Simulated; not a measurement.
# HfVS3: one candidate of a structure search

Where does this trial cell of HfVS3 go when cell and atoms are let free?

Computed with an electronic-structure code (DFT PBE, scalar-relativistic, plane waves, PAW, unless a step's input says otherwise).

1 further run of the same task is left out (it didn't finish).

## (1) The system as given

It takes space group Pm-3m (No. 221, cubic). Conventional cell: a = 4.795 Å, b = 4.795 Å, c = 4.795 Å, α = 90.00°, β = 90.00°, γ = 90.00°. Around Hf (site symmetry m-3m) lie 6 S at 2.40 Å. Around V (site symmetry m-3m) lie 12 S at 3.39 Å. Around S (site symmetry 4/mmm) lie 2 Hf at 2.40 Å and 4 V at 3.39 Å.

Structure file:

```
Hf V S
1.0
     4.79533    0.00000    0.00000
     0.00000    4.79533    0.00000
     0.00000    0.00000    4.79533
Hf V S
1 1 3
Direct
  0.50000 0.50000 0.50000
  0.00000 0.00000 0.00000
  0.50000 0.50000 0.00000
  0.00000 0.50000 0.50000
  0.50000 0.00000 0.50000
```

Recipe of the guess: species swapped into a database cell of Rb3AuO (Pm-3m, No. 221), with S on the Rb sites, V on the Au sites and Hf on the O sites. Lengths come from tabulated atomic sizes and are only a guess.

## (2) A first look at the guess

Input file input.yaml:

```yaml
crystal:
  lattice:
    - [4.7953305, 0.0, 0.0]
    - [0.0, 4.7953305, 0.0]
    - [0.0, 0.0, 4.7953305]
  atoms:
    - { symbol: Hf, position: [0.5, 0.5, 0.5] }
    - { symbol: V, position: [0.0, 0.0, 0.0], spin: 2.0 }
    - { symbol: S, position: [0.5, 0.5, 0.0] }
    - { symbol: S, position: [0.0, 0.5, 0.5] }
    - { symbol: S, position: [0.5, 0.0, 0.5] }
basis:
  ecutwfc: 420
kpoints:
  mp_grid: { grid: [4, 4, 4] }
hamiltonian:
  xc: pbe
scf:
  occupations: { method: gaussian, width: 0.1 }
  lower_state_search: "off"
output:
  forces: true
  stress: true
  eigenvalues: true
  populations: true
magnetization:
  spin_polarized: true
```

The run is started by

```console
$ dft run input.yaml --threads 1 --pin off --max-ram 2560MiB --backend cpu --events-out ev --progress --plain --runs-dir out
```

Standard output, cut to the lines that bear on the results:

```text
[...]
SCF converged after 19 iterations
Magnetization: 3.0002 μB (30.0001 up, 26.9999 down)
Absolute magnetization: 3.9085 μB (∫|ρ↑−ρ↓|, with the PAW one-centre terms)
Spin contamination: 0.2793 ħ² per cell (⟨S²⟩ above its minimum at these occupations)
Per-site moments (μB) at R_I (Å): [(0.020000124496508846, 0.9890369156250001), (3.176988664304935, 1.3987094197645298), (-0.11343469676824496, 0.9890369156250001), (-0.11343469676824502, 0.9890369156250001), (-0.11343469676824484, 0.9890369156250001)]
Free energy (F): -21341.305828 eV
[...]
E sigma→0 (E₀):  -21341.288891 eV
Entropy (-TS):   -0.033873 eV (-6.775 meV/atom)
Fermi energy:    8.965891 eV
[...]
--- Forces (eV/Å), atoms counted from 1 ---
  atom   1  Hf     0.00000000    -0.00000000     0.00000000
  atom   2  V     -0.00000000     0.00000000     0.00000000
  atom   3  S      0.00000000     0.00000000     0.00000000
  atom   4  S      0.00000000     0.00000000    -0.00000000
  atom   5  S     -0.00000000    -0.00000000    -0.00000000
[...]
--- Stress (GPa, compression-positive) ---
        6.036120      -0.000000       0.000000
        0.000000       6.036120       0.000000
        0.000000       0.000000       6.036120
  P = ⅓ Tr σ = 6.0361 GPa (60.361 kbar)
--- Band table (eV; the first three rows and the last of 20) ---
[...]
--- Löwdin populations: 5 sites ---
  site symbol       q [e]    m [muB]
     0     Hf     25.5730     0.0628
     1      V     12.0008     3.4304
     2      S      6.4114    -0.1735
     3      S      6.4114    -0.1735
     4      S      6.4114    -0.1735
  spilling = 0.003366 (of n_electrons = 57.000000)
```

Run time: 6.2 s. Hardware: 1 thread of Intel Xeon Platinum 8488C (Sapphire Rapids), shared host; peak memory 0.47 GiB.

Site by site:

```csv
atom,moment in the atom's sphere (μB),Löwdin electrons
Hf1,0.02,25.57
V2,3.18,12.00
S3,-0.11,6.41
S4,-0.11,6.41
S5,-0.11,6.41
```

The Löwdin counts miss 0.19 of the 57 electrons, which the atomic orbitals do not span, so they are no charges.

Read-out: pressure 6.0 GPa, largest force 0.00 eV/Å, gap on this mesh none (metal). A guess like this is first relaxed loosely on the coarse mesh.

## (3) Rough relaxation on the coarse mesh

Changes to input.yaml since step 2:

```diff
@@ -27 +27,6 @@
   spin_polarized: true
+relax:
+  adjacent_minimum: "off"
+  f_tol: 0.04
+  max_steps: 70
+  cell: { stress_tol: 0.4 }
```

The run is started by

```console
$ dft run input.yaml --threads 1 --pin off --max-ram 2560MiB --backend cpu --events-out ev --progress --plain --runs-dir out
```

Standard output:

```text
Warning: RAYON_NUM_THREADS=1 ignored (pool sized by the plan → 1); use --threads N
Engine: dft, x86_64-unknown-linux-gnu
Pseudopotentials: kind: paw
Pseudopotential: Hf, paw, valence charge 26, recommended cutoff 420 eV (normal), Hf.paw
Pseudopotential: V, paw, valence charge 13, recommended cutoff 420 eV (normal), V.paw
Pseudopotential: S, paw, valence charge 6, recommended cutoff 420 eV (normal), S.paw
Functional definition: PBE
  parameter kappa = 0.804
  parameter beta = 0.06672455060314922
  exchange = pbe_x(kappa = kappa, mu = beta*pi^2/3)
  correlation = pbe_c(beta = beta)
Crystal: 5 atoms, lattice volume = 110.270 Å³
Basis set: ecut = 420 eV, 2109 PW (Γ), exchange–correlation on 72×72×72 points (8 copies of the dense FFT grid, shifted against one another)
Bands: 36, of which v1, the nominal top of the filled ones, is band 29 counted from 1 (28 counted from 0)
Symmetry: 48 space group operations
Space group: Pm-3m (ITA 221), of the structure as read, at distance tolerance 4.8e-5 Å
Magnetic group: BNS 221.92 (UNI 1594), of the structure as read, at distance tolerance 4.8e-5 Å
k-points: 10 of 64
Non-local potential: Hf, projectors of the file, l = 0: 3, l = 1: 2, l = 2: 2, l = 3: 3
Non-local potential: V, projectors of the file, l = 0: 3, l = 1: 2, l = 2: 3, l = 3: 1
Non-local potential: S, projectors of the file, l = 0: 2, l = 1: 2, l = 2: 2
PAW form: soft (Blöchl's): semilocal exchange-correlation on the pseudo side does not see the compensation charge
PAW one-centre angular grid: Hf, 590 points (default); XC on 64 Gauss nodes
PAW one-centre angular grid: V, 590 points (default); XC on 64 Gauss nodes
PAW one-centre angular grid: S, 110 points (default); XC on 64 Gauss nodes
Initial density: superposition of atomic densities (chi_scale 0.1, normalization cell, long waves kept (reshape's long-wave potential 0.00 eV rms))
Starting moments: Σ|m| = 2 μB on 1 of 5 sites
Initial wavefunctions: pseudopotential atomic-orbital guess
Functional: x = pbe(κ = 0.804, μ = 0.2195149727645171), c = pbe(β = 0.06672455060314922)
SCF iter   1: F=—  HF=-21342.869150 eV  |F-HF|=—  |Δ(HF+E_count)|=         —  Δρ=4.61e-2 (↑4.61e-2 ↓3.28e-2)  dr2=8.63e0  dr2_m=6.89e-1  M=2.896 μB ∫|m|=3.380 μB  β_m=1.00  ethr=3.10e-3  ⟨swp⟩=5.5  Hψ=2627  notcnv=0
preconditioner: auto → Kerker (q_TF=auto, 2.444 Å⁻¹)  [metal: Δε(μ)=0.022 eV  Ē_g=10.101 eV  σ=0.100 eV  W_gap=0.12  n_scr=26 (ndim 8)  ℏωp=22.6 eV  f_vac=0.000  D(μ)=9.02/eV (n_scr^D=92)]
spin=Collinear: Kerker preconditioning applied to the charge; magnetization (m = ρ↑ − ρ↓) channel mixes plain (no charge-response kernel on spin).
SCF iter   2: F=—  HF=-21341.861856 eV  |F-HF|=—  |Δ(HF+E_count)|=    1.01e0  Δρ=1.88e-2 (↑1.84e-2 ↓1.88e-2)  dr2=3.57e0  dr2_m=8.35e-3  M=2.663 μB ∫|m|=3.592 μB  β_m=1.00  ethr=3.10e-3  ⟨swp⟩=3.0  Hψ=1418  notcnv=0  defer=25
SCF iter   3: F=—  HF=-21341.302676 eV  |F-HF|=—  |Δ(HF+E_count)|=   5.59e-1  Δρ=1.38e-2 (↑1.38e-2 ↓8.17e-3)  dr2=6.00e-1  dr2_m=3.11e-2  M=3.000 μB ∫|m|=3.824 μB  β_m=1.00  ethr=3.10e-3  ⟨swp⟩=2.5  Hψ=1134  notcnv=0  defer=25
SCF iter   4: F=—  HF=-21341.231416 eV  |F-HF|=—  |Δ(HF+E_count)|=   7.13e-2  Δρ=7.12e-3 (↑7.12e-3 ↓5.29e-3)  dr2=2.74e-1  dr2_m=9.86e-3  M=3.000 μB ∫|m|=3.704 μB  β_m=0.30  ethr=1.05e-3  ⟨swp⟩=3.1  Hψ=1476  notcnv=0  defer=23
SCF iter   5: F=—  HF=-21341.264432 eV  |F-HF|=—  |Δ(HF+E_count)|=   3.30e-2  Δρ=4.85e-3 (↑4.85e-3 ↓2.95e-3)  dr2=5.67e-2  dr2_m=4.27e-3  M=3.000 μB ∫|m|=3.772 μB  β_m=1.00  ethr=4.81e-4  ⟨swp⟩=2.1  Hψ=1377  notcnv=0  defer=23
SCF iter   6: F=—  HF=-21341.286758 eV  |F-HF|=—  |Δ(HF+E_count)|=   2.23e-2  Δρ=3.91e-3 (↑3.91e-3 ↓2.20e-3)  dr2=2.07e-2  dr2_m=5.68e-3  M=3.001 μB ∫|m|=3.915 μB  β_m=1.00  ethr=9.95e-5  ⟨swp⟩=2.0  Hψ=1178  notcnv=0  defer=23
SCF iter   7: F=—  HF=-21341.299626 eV  |F-HF|=—  |Δ(HF+E_count)|=   1.29e-2  Δρ=5.37e-3 (↑5.37e-3 ↓8.90e-4)  dr2=5.98e-2  dr2_m=7.02e-3  M=3.000 μB ∫|m|=3.806 μB  β_m=0.30  ethr=3.63e-5  ⟨swp⟩=2.0  Hψ=1371  notcnv=0  defer=23
SCF iter   8: F=—  HF=-21341.298565 eV  |F-HF|=—  |Δ(HF+E_count)|=   1.06e-3  Δρ=9.60e-4 (↑9.60e-4 ↓6.05e-4)  dr2=4.39e-3  dr2_m=9.92e-5  M=3.000 μB ∫|m|=3.883 μB  β_m=1.00  ethr=3.63e-5  ⟨swp⟩=2.0  Hψ=1163  notcnv=0  defer=23
SCF iter   9: F=—  HF=-21341.302018 eV  |F-HF|=—  |Δ(HF+E_count)|=   3.45e-3  Δρ=5.71e-4 (↑5.52e-4 ↓5.71e-4)  dr2=1.16e-3  dr2_m=7.73e-5  M=3.000 μB ∫|m|=3.897 μB  β_m=1.00  ethr=7.70e-6  ⟨swp⟩=1.5  Hψ=809  notcnv=0  defer=23
SCF iter  10: F=—  HF=-21341.303713 eV  |F-HF|=—  |Δ(HF+E_count)|=   1.69e-3  Δρ=7.32e-4 (↑7.32e-4 ↓4.14e-4)  dr2=1.42e-3  dr2_m=1.75e-4  M=3.000 μB ∫|m|=3.919 μB  β_m=1.00  ethr=2.03e-6  ⟨swp⟩=2.0  Hψ=1262  notcnv=0  defer=23
SCF iter  11: F=—  HF=-21341.304694 eV  |F-HF|=—  |Δ(HF+E_count)|=   9.81e-4  Δρ=2.69e-4 (↑2.69e-4 ↓1.80e-4)  dr2=3.11e-4  dr2_m=4.66e-6  M=3.000 μB ∫|m|=3.920 μB  β_m=1.00  ethr=2.03e-6  ⟨swp⟩=2.0  Hψ=1179  notcnv=0  defer=23
SCF iter  12: F=—  HF=-21341.305272 eV  |F-HF|=—  |Δ(HF+E_count)|=   5.78e-4  Δρ=2.37e-4 (↑2.37e-4 ↓9.40e-5)  dr2=2.20e-5  dr2_m=2.55e-5  M=3.000 μB ∫|m|=3.911 μB  β_m=0.30  ethr=5.46e-7  ⟨swp⟩=2.4  Hψ=1172  notcnv=0  defer=23
Mixer restart at iter 12: flushing history
spin-set hold released at iteration 12 (site moments contracting): the magnetisation degrees of freedom join the quasi-Newton model from the next iteration; the mixer history was flushed
SCF iter  13: F=—  HF=-21341.305600 eV  |F-HF|=—  |Δ(HF+E_count)|=   3.28e-4  Δρ=1.33e-4 (↑1.33e-4 ↓6.86e-5)  dr2=1.41e-5  dr2_m=6.38e-6  M=3.000 μB ∫|m|=3.914 μB  β_m=0.65  ethr=3.86e-8  ⟨swp⟩=2.1  Hψ=1068  notcnv=0  defer=23
SCF iter  14: F=—  HF=-21341.305994 eV  |F-HF|=—  |Δ(HF+E_count)|=   3.94e-4  Δρ=6.03e-4 (↑6.03e-4 ↓3.66e-5)  dr2=5.50e-4  dr2_m=9.00e-5  M=3.000 μB ∫|m|=3.901 μB  β_m=0.42  ethr=2.48e-8  ⟨swp⟩=2.0  Hψ=1281  notcnv=0  defer=23  recentre
SCF iter  15: F=—  HF=-21341.305959 eV  |F-HF|=—  |Δ(HF+E_count)|=   3.58e-5  Δρ=1.69e-4 (↑1.69e-4 ↓1.52e-5)  dr2=1.18e-5  dr2_m=7.36e-6  M=3.000 μB ∫|m|=3.910 μB  β_m=0.75  ethr=2.48e-8  ⟨swp⟩=2.0  Hψ=1277  notcnv=0  defer=23
SCF iter  16: F=—  HF=-21341.305829 eV  |F-HF|=—  |Δ(HF+E_count)|=   1.30e-4  Δρ=4.32e-5 (↑4.32e-5 ↓1.77e-5)  dr2=3.40e-6  dr2_m=3.53e-7  M=3.000 μB ∫|m|=3.908 μB  β_m=0.65  ethr=2.07e-8  ⟨swp⟩=2.0  Hψ=1276  notcnv=0  defer=23
SCF iter  17: F=—  HF=-21341.305828 eV  |F-HF|=—  |Δ(HF+E_count)|=   6.78e-7  Δρ=1.38e-5 (↑1.38e-5 ↓6.29e-6)  dr2=3.37e-7  dr2_m=2.79e-8  M=3.000 μB ∫|m|=3.908 μB  β_m=0.60  ethr=5.96e-9  ⟨swp⟩=2.0  Hψ=1187  notcnv=0  defer=23
SCF iter  18: F=—  HF=-21341.305828 eV  |F-HF|=—  |Δ(HF+E_count)|=   7.83e-8  Δρ=6.38e-6 (↑6.38e-6 ↓4.72e-6)  dr2=1.12e-7  dr2_m=4.39e-9  M=3.000 μB ∫|m|=3.908 μB  β_m=0.80  ethr=5.92e-10  ⟨swp⟩=2.0  Hψ=1179  notcnv=0  defer=23
SCF iter  19: F=-21341.305828 eV  HF=-21341.305828 eV  |F-HF|=3.08e-9  |Δ(HF+E_count)|=   4.52e-8  Δρ=1.53e-6 (↑1.53e-6 ↓1.10e-6)  dr2=6.22e-9  dr2_m=4.92e-10  M=3.000 μB ∫|m|=3.908 μB  ethr=1.75e-10  ⟨swp⟩=6.7  Hψ=2455  notcnv=0
SCF 1 converged in 19 iterations: F = -21341.305828 eV  dr2 = 6.22e-9
relax step   1: F+E_penalty+E_count = -21341.30582783 eV  Δ(F+E_penalty+E_count) = +0.000e0 eV  max|allowed force component| = 8.969e-29 eV/Å  Δτ_max = 0.0000 Å  P = +6.036 GPa  Ω = 110.270 Å³  (19 SCF iters, dr2 threshold 1.00e-7 eV, accepted)
[... 19 lines left out ...]
relax step   2: F+E_penalty+E_count = -21341.44304019 eV  Δ(F+E_penalty+E_count) = -1.372e-1 eV  max|allowed force component| = 5.890e-30 eV/Å  Δτ_max = 0.0000 Å  P = -0.583 GPa  Ω = 119.108 Å³  energy of the carried Pulay correction = -1.624e-3 eV  (10 SCF iters, dr2 threshold 5.00e-7 eV, accepted)
[... 12 lines left out ...]
relax step   3: F+E_penalty+E_count = -21341.44487213 eV  Δ(F+E_penalty+E_count) = -1.832e-3 eV  max|allowed force component| = 1.672e-29 eV/Å  Δτ_max = 0.0000 Å  P = -0.060 GPa  Ω = 118.273 Å³  energy of the carried Pulay correction = -1.476e-3 eV  (7 SCF iters, dr2 threshold 5.00e-7 eV, accepted)
[... 13 lines left out ...]
relax step   4: F+E_penalty+E_count = -21341.44649580 eV  Δ(F+E_penalty+E_count) = -1.624e-3 eV  max|allowed force component| = 8.178e-30 eV/Å  Δτ_max = 0.0000 Å  P = -0.055 GPa  Ω = 118.273 Å³  stress off target by 5.50e-2 GPa  SCF on the basis re-selected at this cell (its energy is not comparable with the rows above)  (8 SCF iters)
basis re-selected at this cell: Δ(F+E_penalty+E_count) = -1.624e-3 eV, ΔP = +0.005 GPa vs the last step (what re-selecting the basis moved, of the pressure what is left beyond the Pulay correction that the steps carried, after the strain that the cell walked since its last selection, with what the two solves' SCF thresholds leave and, on support functions, any second-order correction that the steps lacked; it is no measure of the basis error at this ecutwfc). This SCF's stress stands 5.50e-2 GPa from its target on what of the cell is left free (relax.cell.stress_tol is 4.00e-1 GPa) and its largest allowed force component is 8.18e-30 eV/Å (relax.f_tol is 4.00e-2 eV/Å): within both
SCF converged after 8 iterations
Magnetization: 3.0002 μB (30.0001 up, 26.9999 down)
Absolute magnetization: 3.9553 μB (∫|ρ↑−ρ↓|, with the PAW one-centre terms)
Spin contamination: 0.2955 ħ² per cell (⟨S²⟩ above its minimum at these occupations)
Per-site moments (μB) at R_I (Å): [(0.019139473433530906, 1.0124086082399375), (3.222870367475923, 1.4317619844361893), (-0.12071329045009146, 1.0124086082399375), (-0.12071329045009115, 1.0124086082399375), (-0.12071329045009131, 1.0124086082399375)]
Free energy (F): -21341.446496 eV
Harris-Foulkes:  -21341.446496 eV  (|F-HF|=1.46e-11)
Internal energy: -21341.409923 eV  (E = F + TS)
E sigma→0 (E₀):  -21341.428209 eV
Entropy (-TS):   -0.036573 eV (-7.315 meV/atom)
Fermi energy:    8.009856 eV
--- Per-component energies (eV) ---
  E_band       = -501.925954
  E_kinetic    = 1072.804324
  E_local      = -9462.852113  (includes V_loc(G=0)·N_el)
  E_nonlocal   = -1193.175091
  E_hartree    = 4283.140279
  E_xc         = -716.563384
  E_vxc        = -686.608320  (∫ρ·V_xc dr)
  E_paw        = -9847.445141  (= ΣΔE_a)
  E_vpaw       = 1201.624378  (= ΣTr[D̂ρ^β])
  E_aug_tail   = 0.000281  (compensation charges beyond the density's cutoff)
  E_ewald      = -5477.319077
  E_smearing   = -0.036573  (= −TS)
  E_closure    = -0.000000  (closes the sum)
  Σ components = -21341.446496   (vs F -21341.446496, Δ=0.00e0)
--- Forces (eV/Å), atoms counted from 1 ---
  atom   1  Hf     0.00000000     0.00000000     0.00000000
  atom   2  V      0.00000000    -0.00000000     0.00000000
  atom   3  S     -0.00000000    -0.00000000     0.00000000
  atom   4  S      0.00000000     0.00000000     0.00000000
  atom   5  S      0.00000000     0.00000000     0.00000000
  max |Σ_I F_I| component: 1.17e-29 eV/Å
--- Stress (GPa, compression-positive) ---
       -0.054986      -0.000000       0.000000
       -0.000000      -0.054986      -0.000000
        0.000000      -0.000000      -0.054986
  P = ⅓ Tr σ = -0.0550 GPa (-0.550 kbar)
--- Band table (eV; the first three rows and the last of 20) ---
  k-point 0 ↑: bands = ["-57.0993", "-54.2666", "-30.9929", "-30.9929", "-30.9929", "-22.9898", "-22.9898", "-22.9898", "-5.2557", "-4.1961", "-4.1961", "-4.1961", "-4.1891", "-4.1848", "-4.1848", "-4.1848", "-3.9218", "-3.9218", "4.3890", "4.3890", "4.3890", "6.7594", "6.7594", "6.7594", "7.3263", "7.3263", "7.3263", "7.3574", "7.3574", "7.5227", "7.5227", "7.5227", "8.1047", "8.9104", "8.9104", "8.9104"]
[... 3 lines left out ...]
--- Relaxed structure (3 steps of the walk, 3 accepted, 1 SCFs on fresh bases) ---
  F+E_penalty+E_count = -21341.44649580 eV   max|allowed force component| = 8.178e-30 eV/Å   (the final SCF, on the basis selected at the relaxed cell)
  cell:  # Å, volume = 118.2730 Å³
    - [4.90864779752697, -1.2839532962581572e-34, -8.987673073807101e-34]
    - [1.2839532962581574e-34, 4.90864779752697, 0.0]
    - [-1.9259299443872355e-33, 0.0, 4.90864779752697]
  atoms:
    - { symbol: Hf, position: [0.5, 0.5, 0.5] }
    - { symbol: V, position: [-2.1420059305760295e-35, 8.660063039627848e-36, 2.8448516265449978e-36] }
    - { symbol: S, position: [0.5, 0.5, -1.3387537066085125e-36] }
    - { symbol: S, position: [-2.1420059305742016e-35, 0.5, 0.5] }
    - { symbol: S, position: [0.5, -3.0540318931978006e-36, 0.5] }
--- Löwdin populations: 5 sites ---
  site symbol       q [e]    m [muB]
     0     Hf     25.4676     0.0574
     1      V     11.9860     3.4573
     2      S      6.4537    -0.1795
     3      S      6.4537    -0.1795
     4      S      6.4537    -0.1795
  spilling = 0.003249 (of n_electrons = 57.000000)
```

Wall time 19 s (1 thread of Intel Xeon Platinum 8488C (Sapphire Rapids), shared host); peak memory 0.51 GiB.

Relaxation path:

| step | E - E(step 1) (eV/cell) | largest force component (eV/Å) | pressure (GPa) | volume (Å³) |
| --- | --- | --- | --- | --- |
| 1 | 0.0000 | 0.0000 | 6.04 | 110.27 |
| 2 | -0.1372 | 0.0000 | -0.58 | 119.11 |
| 3 | -0.1390 | 0.0000 | -0.06 | 118.27 |
| 4 | -0.1407 | 0.0000 | -0.05 | 118.27 |

Step 1 is the start. Step 4 repeats the geometry before it on a plane-wave basis chosen anew for that cell, so its energy need not be comparable with the rows above.

|  | before | after | change |
| --- | --- | --- | --- |
| a (Å) | 4.795 | 4.909 | +2.4 % |
| b (Å) | 4.795 | 4.909 | +2.4 % |
| c (Å) | 4.795 | 4.909 | +2.4 % |
| volume (Å³/atom) | 22.05 | 23.65 | +7.3 % |
| shortest distance (Å) | 2.398 | 2.454 | +2.4 % |
| space group (0.01 Å) | Pm-3m | Pm-3m | same |

Forces and stress were held to the start's 48 operations: a distortion of lower symmetry was not tested.

Site by site:

```
atom  moment in the atom's sphere (μB)  Löwdin electrons
 Hf1                              0.02             25.47
  V2                              3.22             11.99
  S3                             -0.12              6.45
  S4                             -0.12              6.45
  S5                             -0.12              6.45
```

The Löwdin counts miss 0.19 of the 57 electrons, which the atomic orbitals do not span, so they are no charges.

## (4) Final relaxation

The end of the coarse run is made exact in the group found at a tolerance of 0.06 Å and reduced to its primitive cell.

Input file input.yaml:

```yaml
crystal:
  lattice:
    - [4.9086477975, 0.0, 0.0]
    - [0.0, 4.9086477975, 0.0]
    - [0.0, 0.0, 4.9086477975]
  atoms:
    - { symbol: Hf, position: [0.5, 0.5, 0.5] }
    - { symbol: V, position: [0.0, 0.0, 0.0], spin: 3.55 }
    - { symbol: S, position: [0.5, 0.5, 0.0] }
    - { symbol: S, position: [0.0, 0.5, 0.5] }
    - { symbol: S, position: [0.5, 0.0, 0.5] }
basis:
  ecutwfc: 420
kpoints:
  mp_grid: { grid: [8, 8, 8] }
hamiltonian:
  xc: pbe
scf:
  occupations: { method: gaussian, width: 0.1 }
output:
  forces: true
  stress: true
  eigenvalues: true
  populations: true
magnetization:
  spin_polarized: true
relax:
  adjacent_minimum: "off"
  f_tol: 0.01
  max_steps: 80
  cell: { stress_tol: 0.05 }
```

The run is started by

```console
$ dft run input.yaml --threads 1 --pin off --max-ram 2560MiB --backend cpu --events-out ev --progress --plain --runs-dir out
```

Standard output, cut to the lines that bear on the results:

```text
Warning: where an SCF of this run starts from atoms to list the orders of its open shells, V (site 1, from 0) starts with 3.00 μB on its 3d shell, in the place of the 3.55 μB that the deck gives it: its open shells can hold no more by Hund's first rule. To start from spheres of the given [...]
Warning: RAYON_NUM_THREADS=1 ignored (pool sized by the plan → 1); use --threads N
[...]
[... 5 set-up lines as earlier in the session ...]
[...]
Crystal: 5 atoms, lattice volume = 118.273 Å³
Basis set: ecut = 420 eV, 2325 PW (Γ), exchange–correlation on 72×72×72 points (8 copies of the dense FFT grid, shifted against one another)
Bands: 37, of which v1, the nominal top of the filled ones, is band 29 counted from 1 (28 counted from 0)
[... 1 set-up line as earlier in the session ...]
[...]
  P = ⅓ Tr σ = 0.0271 GPa (0.271 kbar)
--- Band table (eV; the first three rows and the last of 70) ---
[...]
--- Relaxed structure (2 steps of the walk, 2 accepted, 1 SCFs on fresh bases) ---
  F+E_penalty+E_count = -21341.47650924 eV   max|allowed force component| = 2.326e-29 eV/Å   (the final SCF, on the basis selected at the relaxed cell)
  cell:  # Å, volume = 117.9631 Å³
    - [4.904357126294839, -6.419766481290786e-35, 3.209883240645393e-35]
    - [-6.419766481290786e-35, 4.904357126294839, -3.209883240645393e-35]
    - [3.209883240645393e-35, -3.209883240645393e-35, 4.904357126294839]
  atoms:
    - { symbol: Hf, position: [0.5, 0.5, 0.5] }
    - { symbol: V, position: [1.1801287034287844e-36, -1.0473003645147222e-37, 5.619660492518022e-38] }
    - { symbol: S, position: [0.5, 0.5, 5.1087822659254815e-39] }
    - { symbol: S, position: [-4.5468162166736696e-37, 0.5, 0.5] }
    - { symbol: S, position: [0.5, 2.848146113253466e-37, 0.5] }
--- Löwdin populations: 5 sites ---
  site symbol       q [e]    m [muB]
     0     Hf     25.4786     0.0496
     1      V     11.9877     3.4564
     2      S      6.4493    -0.1765
     3      S      6.4493    -0.1765
     4      S      6.4493    -0.1765
  spilling = 0.003258 (of n_electrons = 57.000000)
```

Wall time 49 s (1 thread of Intel Xeon Platinum 8488C (Sapphire Rapids), shared host); peak memory 0.64 GiB.

Relaxation path:

```
step  E - E(step 1) (eV/cell)  largest force component (eV/Å)  pressure (GPa)  volume (Å³)
   1                   0.0000                          0.0000           -0.17       118.27
   2                  -0.0002                          0.0000            0.03       117.96
   3                  -0.0001                          0.0000            0.03       117.96
```

Step 1 is the start. Step 3 repeats the geometry before it on a plane-wave basis chosen anew for that cell, so its energy need not be comparable with the rows above.

|  | before | after | change |
| --- | --- | --- | --- |
| a (Å) | 4.909 | 4.904 | -0.1 % |
| b (Å) | 4.909 | 4.904 | -0.1 % |
| c (Å) | 4.909 | 4.904 | -0.1 % |
| volume (Å³/atom) | 23.65 | 23.59 | -0.3 % |
| shortest distance (Å) | 2.454 | 2.452 | -0.1 % |
| space group (0.01 Å) | Pm-3m | Pm-3m | same |

Forces and stress were held to the start's 48 operations: a distortion of lower symmetry was not tested.

By site:

```csv
atom,moment in the atom's sphere (μB),Löwdin electrons
Hf1,0.02,25.48
V2,3.22,11.99
S3,-0.12,6.45
S4,-0.12,6.45
S5,-0.12,6.45
```

The Löwdin counts miss 0.19 of the 57 electrons, which the atomic orbitals do not span, so they are no charges.

[end of part 1 of 2]
